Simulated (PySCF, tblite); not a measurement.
# C₅H₈GeO₂: geometry, infrared bands and NMR shifts

What infrared bands and NMR shifts should C₅H₈GeO₂ (`[CH3][GeH2][CH]=C=CC(=O)O`) show?

Computed with tblite 0.8.0 and PySCF 2.14.0, with density-fitted response routines of our own, on a single molecule in the gas phase. Atoms count from 0, in the outputs and in this text.

**1. Starting geometry**

16 atoms, charge 0, multiplicity 1; geometry from: force field or distance geometry start.

Bonds of the start (Å): C0–Ge1 1.94, Ge1–C2 1.93, C2–C3 1.29, C3–C4 1.31, C4–C5 1.45, C5–O6 1.26, C5–O7 1.41, C0–H8 1.09, C0–H9 1.10, C0–H10 1.14, Ge1–H11 1.55, Ge1–H12 1.55, C2–H13 1.05, C4–H14 1.06, O7–H15 1.00.

**2. Geometry optimisation with GFN2-xTB**

The job: settings as JSON, then the geometry in Å.

```
{"job": {"kind": "relax", "xc": "GFN2-xTB", "basis": "xTB"}, "charge": 0, "multiplicity": 1}
C     -2.392900     0.424600     0.673200
Ge    -1.618300    -0.171500    -1.001600
C     -0.148800    -1.392800    -0.747600
C      0.759800    -0.981800     0.073300
C      1.669100    -0.570900     0.914600
C      2.690100     0.281500     0.329400
O      3.864600    -0.096200     0.065900
O      2.320000     1.616200     0.071400
H     -2.707700    -0.382800     1.337000
H     -1.694100     1.134500     1.128700
H     -3.355000     0.963200     0.393400
H     -2.722500    -0.937500    -1.769900
H     -1.213300     1.055200    -1.864600
H     -0.022000    -2.322200    -1.217100
H      1.580300    -0.866000     1.924700
H      2.983200     2.255600    -0.322300
```

Launch:

```
$ OMP_NUM_THREADS=1 python probes_run.py task.json out
```

One launch serves the whole session: the jobs run in the order shown.

Output:

```text
step      E/eV     max force
  0    -673.14353    5.238
  1    -673.36727    5.719
  2    -673.57215    0.952
  3    -673.62075    0.615
  4    -673.67854    1.103
  5    -673.70214    1.214
  6    -673.72435    0.492
  7    -673.74306    0.415
  8    -673.75177    0.416
  9    -673.76120    0.290
 10    -673.76647    0.226
 11    -673.77047    0.166
 12    -673.77290    0.138
 13    -673.77525    0.135
 14    -673.77775    0.154
 15    -673.78036    0.144
 16    -673.78257    0.152
 17    -673.78443    0.143
 18    -673.78645    0.147
 19    -673.78906    0.176
 20    -673.79229    0.233
 21    -673.79613    0.218
 22    -673.80072    0.209
 23    -673.80626    0.246
 24    -673.81306    0.285
 25    -673.82162    0.405
 26    -673.83172    0.434
 27    -673.84231    0.393
 28    -673.85203    0.414
 29    -673.84269    1.299
 30    -673.86237    0.378
 31    -673.86721    0.218
 32    -673.87357    0.167
 33    -673.89292    0.369
 34    -673.90017    0.331
 35    -673.90935    0.262
 36    -673.91482    0.462
 37    -673.92241    0.260
 38    -673.93307    0.431
 39    -673.94750    0.387
 40    -673.95267    0.262
 41    -673.96271    0.150
 42    -673.96811    0.171
 43    -673.97319    0.179
 44    -673.97684    0.264
 45    -673.98041    0.291
 46    -673.98371    0.252
 47    -673.98642    0.202
 48    -673.98764    0.208
 49    -673.98939    0.165
 50    -673.99046    0.158
 51    -673.99166    0.096
 52    -673.99298    0.076
 53    -673.99449    0.081
 54    -673.99573    0.079
 55    -673.99665    0.078
 56    -673.99726    0.149
 57    -673.99784    0.088
 58    -673.99856    0.055
 59    -673.99940    0.071
 60    -674.00038    0.072
 61    -674.00127    0.061
 62    -674.00207    0.066
 63    -674.00296    0.079
 64    -674.00412    0.160
 65    -674.00499    0.135
 66    -674.00629    0.060
 67    -674.00713    0.065
 68    -674.00805    0.069
 69    -674.00926    0.072
 70    -674.01062    0.088
 71    -674.01184    0.081
 72    -674.01278    0.119
 73    -674.01367    0.178
 74    -674.01459    0.080
 75    -674.01581    0.099
 76    -674.01652    0.089
 77    -674.01720    0.080
 78    -674.01809    0.079
 79    -674.01878    0.068
 80    -674.01939    0.152
 81    -674.01977    0.053
 82    -674.02001    0.058
 83    -674.02025    0.074
 84    -674.02061    0.090
 85    -674.02105    0.094
 86    -674.02139    0.071
 87    -674.02158    0.055
 88    -674.02170    0.045
 89    -674.02184    0.044
 90    -674.02201    0.052
 91    -674.02219    0.036
 92    -674.02234    0.023
 93    -674.02247    0.023
 94    -674.02257    0.025
 95    -674.02268    0.021
 96    -674.02280    0.020
 97    -674.02290    0.021
 98    -674.02297    0.022
 99    -674.02303    0.028
100    -674.02309    0.032
101    -674.02318    0.028
102    -674.02334    0.041
103    -674.02353    0.044
104    -674.02369    0.030
105    -674.02377    0.026
106    -674.02382    0.020
107    -674.02387    0.019
108    -674.02392    0.037
109    -674.02399    0.053
110    -674.02405    0.047
111    -674.02412    0.035
112    -674.02422    0.022
113    -674.02432    0.035
114    -674.02440    0.044
115    -674.02447    0.037
116    -674.02453    0.015
117    -674.02456    0.015
118    -674.02460    0.017
119    -674.02465    0.021
120    -674.02472    0.022
121    -674.02479    0.020
122    -674.02485    0.013
123    -674.02488    0.012
124    -674.02491    0.017
125    -674.02498    0.021
126    -674.02510    0.026
127    -674.02531    0.042
128    -674.02563    0.056
129    -674.02604    0.052
130    -674.02652    0.057
131    -674.02702    0.063
132    -674.02754    0.067
133    -674.02808    0.084
134    -674.02842    0.063
135    -674.02873    0.059
136    -674.02897    0.045
137    -674.02914    0.041
138    -674.02929    0.058
139    -674.02944    0.039
140    -674.02966    0.022
141    -674.02976    0.021
142    -674.02985    0.024
143    -674.02994    0.031
144    -674.03007    0.037
145    -674.03021    0.028
146    -674.03036    0.025
147    -674.03049    0.028
148    -674.03063    0.027
149    -674.03078    0.027
150    -674.03091    0.026
151    -674.03101    0.025
152    -674.03111    0.026
153    -674.03123    0.026
154    -674.03136    0.040
155    -674.03148    0.029
156    -674.03162    0.023
157    -674.03177    0.026
158    -674.03195    0.034
159    -674.03226    0.044
160    -674.03259    0.047
161    -674.03294    0.048
162    -674.03344    0.062
163    -674.03399    0.077
164    -674.03437    0.073
165    -674.03496    0.075
166    -674.03537    0.050
167    -674.03582    0.033
168    -674.03602    0.026
169    -674.03619    0.027
170    -674.03625    0.019
171    -674.03630    0.018
172    -674.03634    0.016
173    -674.03640    0.017
174    -674.03649    0.023
175    -674.03659    0.028
176    -674.03667    0.026
177    -674.03674    0.026
178    -674.03678    0.020
179    -674.03681    0.011
180    -674.03684    0.009
```

Along the way: (not every step is listed)

```tsv
step	energy from step 0 (eV)	largest force (eV/Å)
0	0.0000	5.2375
1	-0.2237	5.7188
2	-0.4286	0.9517
3	-0.4772	0.6148
4	-0.5350	1.1032
5	-0.5586	1.2141
6	-0.5808	0.4923
7	-0.5995	0.4146
8	-0.6082	0.4161
24	-0.6695	0.2850
40	-0.8091	0.2615
56	-0.8537	0.1487
72	-0.8692	0.1186
88	-0.8782	0.0447
104	-0.8802	0.0302
120	-0.8812	0.0222
136	-0.8854	0.0453
152	-0.8876	0.0258
168	-0.8925	0.0258
175	-0.8931	0.0283
176	-0.8931	0.0259
177	-0.8932	0.0258
178	-0.8932	0.0195
179	-0.8933	0.0108
180	-0.8933	0.0092
```

Distances of close pairs at the start and the end, largest changes first:

```tsv
bond	before (Å)	after (Å)	change (Å)
C5–O7	1.409	1.349	-0.060
C5–O6	1.262	1.206	-0.055
C0–H10	1.138	1.087	-0.051
Ge1–H12	1.554	1.507	-0.047
Ge1–H11	1.548	1.508	-0.040
Ge1–C2	1.928	1.966	+0.038
O7–H15	1.002	0.969	-0.033
C2–H13	1.049	1.080	+0.031
```

The final coordinates are the input of the step that follows.

**3. Harmonic vibrations with GFN2-xTB**

The job: settings as JSON, then the geometry in Å.

```
{"job": {"kind": "ir", "xc": "GFN2-xTB", "basis": "xTB"}, "charge": 0, "multiplicity": 1}
C     -1.993738     0.708211     0.637676
Ge    -1.879992    -0.347492    -1.011185
C     -0.108360    -1.185529    -1.164690
C      0.768927    -1.055488    -0.232513
C      1.600911    -0.817074     0.750109
C      2.458593     0.368813     0.771426
O      3.280926     0.610083     1.620654
O      2.232041     1.203022    -0.263763
H     -1.922169     0.059971     1.507618
H     -1.170300     1.416857     0.675981
H     -2.927644     1.260526     0.696410
H     -2.918898    -1.439675    -1.068873
H     -2.080221     0.489213    -2.248400
H      0.108093    -1.735285    -2.068315
H      1.714716    -1.490714     1.586343
H      2.829516     1.963505    -0.199890
```

Output:

```text
mode    cm-1     km/mol
  1      26.6      0.90
  2      44.5      1.11
  3      48.9      1.39
  4     108.0      0.14
  5     118.5      0.09
  6     161.9      0.38
  7     181.2      3.06
  8     349.6      6.62
  9     389.6     24.53
 10     402.8     28.12
 11     511.0     17.37
 12     525.4     17.04
 13     573.0     19.10
 14     588.9     84.08
 15     595.3     16.77
 16     609.8     18.62
 17     639.0     59.95
 18     666.6    277.63
 19     742.0    100.10
 20     799.8    266.73
 21     820.0     77.50
 22     832.7     30.73
 23     846.9    204.54
 24     903.2      7.40
 25    1040.1     66.17
 26    1099.1    187.86
 27    1146.6     89.25
 28    1237.7    196.40
 29    1325.3      6.25
 30    1366.9     25.43
 31    1450.2      0.22
 32    1451.7      0.26
 33    1754.8    925.66
 34    1926.4    268.86
 35    1980.7    518.26
 36    2034.9    583.91
 37    3014.1     19.94
 38    3017.5     16.41
 39    3021.2     17.38
 40    3034.7      7.93
 41    3074.7      2.75
 42    3465.3     39.82
```

The strongest bands and the atoms that carry them (share of the mass-weighted mode):

```tsv
cm⁻¹	km/mol	atoms
667	277.6	H11 33 %, H12 27 %, C2 12 %
800	266.7	H10 39 %, C0 15 %, H8 13 %, H9 12 %
847	204.5	H11 46 %, H12 46 %
1238	196.4	C5 53 %, H15 24 %
1755	925.7	C5 62 %, O6 34 %
1926	268.9	H11 60 %, H12 39 %
1981	518.3	H12 59 %, H11 39 %
2035	583.9	C3 67 %, C2 17 %, C4 13 %
```

**4. NMR shieldings: PBE0/pcSseg-1**

Settings changed since step 3:

```diff
@@ -1,2 +1,2 @@
-{"job": {"kind": "ir", "xc": "GFN2-xTB", "basis": "xTB"}, "charge": 0, "multiplicity": 1}
+{"job": {"kind": "nmr", "xc": "PBE0", "basis": "pcSseg-1"}, "charge": 0, "multiplicity": 1}
 C     -1.993738     0.708211     0.637676
```

Method: GIAO PBE0/pcSseg-1 NMR shielding, non-relativistic, gas phase.

Output:

```text
coarse grid: 63456 points
cycle   1  E = -2421.6355731153  dE =  5.327e-01  |g| = 1.273e+00  |ddm| = 3.918e+00
cycle   2  E = -2421.2732575682  dE =  3.623e-01  |g| = 1.857e+00  |ddm| = 2.768e+00
cycle   3  E = -2421.8137603516  dE = -5.405e-01  |g| = 4.519e-01  |ddm| = 2.228e+00
cycle   4  E = -2421.8498540436  dE = -3.609e-02  |g| = 1.044e-01  |ddm| = 4.444e-01
cycle   5  E = -2421.8514399810  dE = -1.586e-03  |g| = 3.566e-02  |ddm| = 7.791e-02
cycle   6  E = -2421.8516702672  dE = -2.303e-04  |g| = 7.963e-03  |ddm| = 2.698e-02
cycle   7  E = -2421.8516810817  dE = -1.081e-05  |g| = 2.538e-03  |ddm| = 7.874e-03
cycle   8  E = -2421.8516825766  dE = -1.495e-06  |g| = 8.970e-04  |ddm| = 3.071e-03
final grid: 134472 points
cycle   9  E = -2421.8517336653  dE =  3.253e-07  |g| = 1.522e-03  |ddm| = 2.958e-03
cycle  10  E = -2421.8517323653  dE =  1.300e-06  |g| = 2.794e-03  |ddm| = 4.187e-03
cycle  11  E = -2421.8517342253  dE = -1.860e-06  |g| = 2.857e-04  |ddm| = 2.734e-03
cycle  12  E = -2421.8517342399  dE = -1.460e-08  |g| = 3.008e-05  |ddm| = 2.183e-04
cycle  13  E = -2421.8517342401  dE = -1.810e-10  |g| = 1.174e-05  |ddm| = 3.763e-05
converged SCF energy = -2421.8517342401

GIAO shielding tensors (ppm)
atom      isotropic    diamagn.    paramagn.     s11        s22        s33       span
  0 C      195.138     252.002     -56.864    192.875    194.314    198.224      5.349
  1 Ge    1480.298    2754.236   -1273.937   1410.143   1460.435   1570.317    160.174
  2 C      101.778     266.241    -164.463     15.315    123.459    166.561    151.246
  3 C      -37.053     263.775    -300.828    -81.469    -59.897     30.207    111.675
  4 C      102.397     258.595    -156.198     36.537    129.218    141.436    104.899
  5 C       15.338     246.714    -231.376    -87.062     53.236     79.842    166.904
  6 O     -119.442     399.215    -518.656   -379.687   -229.683    251.045    630.732
  7 O      128.980     395.025    -266.044    -19.115    146.220    259.835    278.950
  8 H       31.189      31.400      -0.211     26.400     28.143     39.024     12.625
  9 H       31.136      32.986      -1.850     25.555     29.025     38.828     13.273
 10 H       31.320      28.398       2.922     25.934     27.650     40.376     14.443
 11 H       27.322      28.492      -1.170     20.873     21.868     39.224     18.351
 12 H       27.342      28.998      -1.656     20.975     21.986     39.063     18.088
 13 H       26.154      29.925      -3.772     22.960     26.357     29.144      6.184
 14 H       26.424      30.919      -4.495     23.404     26.594     29.274      5.870
 15 H       25.805      30.338      -4.532     20.299     23.207     33.909     13.610
```

Wall time 52 s (1 thread of Arm Neoverse V1, shared host); peak memory 1 GiB.

Shifts follow as δ = σ(reference) − σ, with reference shieldings (ppm) from runs at the same level and on the same kind of geometry: ¹H TMS 31.72, ¹³C TMS 186.9, ¹⁷O H2O 336.1, ⁷³Ge GeMe4 1331. The references are single molecules in the gas phase, so shifts against H2O, NH3, PH3, H3PO4 or CFCl3 are not on the usual liquid scales and can be off by tens of ppm. Atoms listed in one row are averaged.

```tsv
atoms	environment	σ (ppm)	δ (ppm)
C3	central carbon of an allene	-37.1	224.0
C5	carboxylic acid carbon	15.3	171.6
C2	terminal carbon of a cumulated C=C=C unit	101.8	85.1
C4	terminal carbon of a cumulated C=C=C unit	102.4	84.5
C0	methyl carbon bonded to Ge	195.1	-8.2
H15	hydrogen on an acid hydroxyl oxygen	25.80	5.91
H13	hydrogen on a terminal carbon of a cumulated C=C=C unit	26.15	5.56
H14	hydrogen on a terminal carbon of a cumulated C=C=C unit	26.42	5.29
H11, H12	hydrogen on a germanium bonded to 2 C	27.33	4.39
H8, H9, H10	hydrogen on a methyl carbon bonded to Ge	31.22	0.50
Ge1	germanium bonded to 2 C, 2 H	1480	-149
O6	carbonyl oxygen	-119.4	455.5
O7	acid hydroxyl oxygen	129.0	207.1
```

The run also stored atomic charges by several schemes (e):

```tsv
atoms	Mulliken	IAO	Hirshfeld	ESP fit
C0	-0.55	-0.68	-0.20	-0.63
Ge1	0.47	0.68	0.36	0.66
C2	-0.42	-0.43	-0.14	-0.52
C3	0.15	0.09	0.03	0.23
C4	-0.33	-0.28	-0.09	-0.48
C5	0.50	0.53	0.20	0.76
O6	-0.41	-0.47	-0.28	-0.55
O7	-0.38	-0.49	-0.18	-0.57
```

Mayer bond orders: C0–Ge1 1.02, Ge1–C2 0.81, C2–C3 1.97, C3–C4 1.70, C4–C5 1.07, C5–O6 1.92, C5–O7 1.14.

The fields below are evaluated on a grid from the run's orbitals.

Frontier orbitals at PBE0/pcSseg-1, with the share of their density that lies nearest to each atom:

```tsv
orbital	energy (eV)	lies on
HOMO	-7.75	O6 27 %; C3, C4 about 18 % each; C2 15 %
LUMO	-1.23	C3 30 %; C5 17 %; O6 13 %
```

ELF in a plane through or near 6 of the atoms.

Values, 10 rows by 14 columns:
```
0.00 0.00 0.00 0.00 0.00 0.00 0.00 0.00 0.00 0.00 0.00 0.00 0.00 0.00
0.00 0.00 0.00 0.00 0.00 0.00 0.00 0.00 0.00 0.00 0.00 0.00 0.00 0.00
0.00 0.00 0.00 0.00 0.00 0.00 0.00 0.06 0.09 0.37 0.75 0.01 0.00 0.00
0.00 0.00 0.35 0.54 0.17 0.01 0.00 0.87 0.80 0.81 0.98 0.14 0.00 0.00
0.00 0.06 0.85 0.41 0.69 0.22 0.08 0.09 0.59 0.78 0.19 0.01 0.00 0.00
0.00 0.01 0.42 0.59 0.62 0.56 0.73 0.17 0.31 0.50 0.62 0.81 0.07 0.00
0.00 0.00 0.00 0.03 0.27 0.76 0.23 0.39 0.88 0.27 0.99 0.99 0.18 0.00
0.00 0.00 0.00 0.00 0.06 0.18 0.09 0.88 0.76 0.04 0.24 0.21 0.00 0.00
0.00 0.00 0.00 0.00 0.00 0.00 0.00 0.56 0.33 0.00 0.00 0.00 0.00 0.00
0.00 0.00 0.00 0.00 0.00 0.00 0.00 0.00 0.00 0.00 0.00 0.00 0.00 0.00
```
The map spans 12.4 Å across and 10.5 Å up, centred on the molecule. Atoms in the plane (x, y in Å): C0 (1.7, 1.4), C2 (0.5, -1.6), C3 (-0.6, -1.1), C5 (-2.6, 0.2), O6 (-3.6, 0.7), H10 (2.5, 2.0).

log10 of the density (e/Å³) in the same plane.

Values, 10 rows by 14 columns:
```
-4.0 -4.0 -4.0 -4.0 -4.0 -4.0 -4.0 -4.0 -4.0 -4.0 -4.0 -4.0 -4.0 -4.0
-4.0 -4.0 -4.0 -4.0 -4.0 -4.0 -4.0 -3.8 -3.3 -3.2 -3.5 -4.0 -4.0 -4.0
-4.0 -4.0 -4.0 -3.5 -3.8 -4.0 -3.4 -2.2 -1.7 -1.4 -1.7 -2.9 -4.0 -4.0
-4.0 -3.0 -1.3 -1.0 -1.5 -2.4 -2.5 -0.9  0.0  0.2 -0.6 -2.1 -3.8 -4.0
-4.0 -2.1  0.0  1.2 -0.1 -1.0 -1.6 -1.3 -0.2  0.1 -1.1 -2.2 -3.3 -4.0
-4.0 -2.7 -1.1 -0.4  0.1 -0.1 -0.3 -0.8 -0.5  1.0 -0.4 -1.3 -2.5 -4.0
-4.0 -4.0 -2.7 -1.9 -1.2 -0.4  0.4  0.4  0.0 -0.4 -0.2 -1.0 -2.4 -4.0
-4.0 -4.0 -4.0 -3.3 -2.4 -1.7 -1.2 -0.2 -0.6 -1.7 -1.9 -2.3 -3.2 -4.0
-4.0 -4.0 -4.0 -4.0 -4.0 -3.5 -2.6 -1.7 -2.0 -3.0 -3.6 -4.0 -4.0 -4.0
-4.0 -4.0 -4.0 -4.0 -4.0 -4.0 -4.0 -3.7 -3.8 -4.0 -4.0 -4.0 -4.0 -4.0
```
The map spans 12.4 Å across and 10.5 Å up, centred on the molecule. Atoms in the plane (x, y in Å): C0 (1.7, 1.4), C2 (0.5, -1.6), C3 (-0.6, -1.1), C5 (-2.6, 0.2), O6 (-3.6, 0.7), H10 (2.5, 2.0).

On the surface of density 0.002 e/bohr³ the electrostatic potential runs from -1.71 V near O6 to 2.18 V near H15.

**5. Outcome**

| quantity | value |
| --- | --- |
| strongest single infrared mode (GFN2-xTB) | 1755 cm⁻¹, 926 km/mol |
| zero-point energy (GFN2-xTB) | 68.5 kcal/mol |
| ¹³C shifts against TMS (PBE0/pcSseg-1) | 224.0, 171.6, 85.1, 84.5, -8.2 ppm |
| ¹H shifts against TMS (PBE0/pcSseg-1, means over atoms taken as alike) | 5.91, 5.56, 5.29, 4.39, 0.50 ppm |
| ⁷³Ge shifts against GeMe4 (PBE0/pcSseg-1) | -149 ppm |
| ¹⁷O shifts against H2O (PBE0/pcSseg-1) | 455.5, 207.1 ppm |
| surface potential, least and greatest | -1.71 V and 2.18 V |

Over 180 steps the energy fell by 0.893 eV; of the close pairs, C5–O7 changed most, 1.409 to 1.349 Å. All 42 modes are real, so the xTB geometry is a minimum. The strongest single mode, at 1755 cm⁻¹, moves mainly C5 and O6. Unscaled tight-binding wavenumbers are off by several per cent, some by more. Its intensities can rank the bands wrongly. C3 (central carbon of an allene) lies farthest downfield among carbon, at 224.0 ppm; the central sp carbon of an allene is among the most deshielded carbons of hydrocarbons. At PBE0/pcSseg-1: Shielding is most anisotropic at O6 (span 631 ppm, paramagnetic term -519 ppm). By nearest atom (PBE0/pcSseg-1), the HOMO sits on O6 27 %; C3, C4 about 18 % each and the LUMO on C3 30 %; C5 17 %. Spin-orbit coupling is left out, which matters for shieldings and couplings at and beside the heavy atoms.
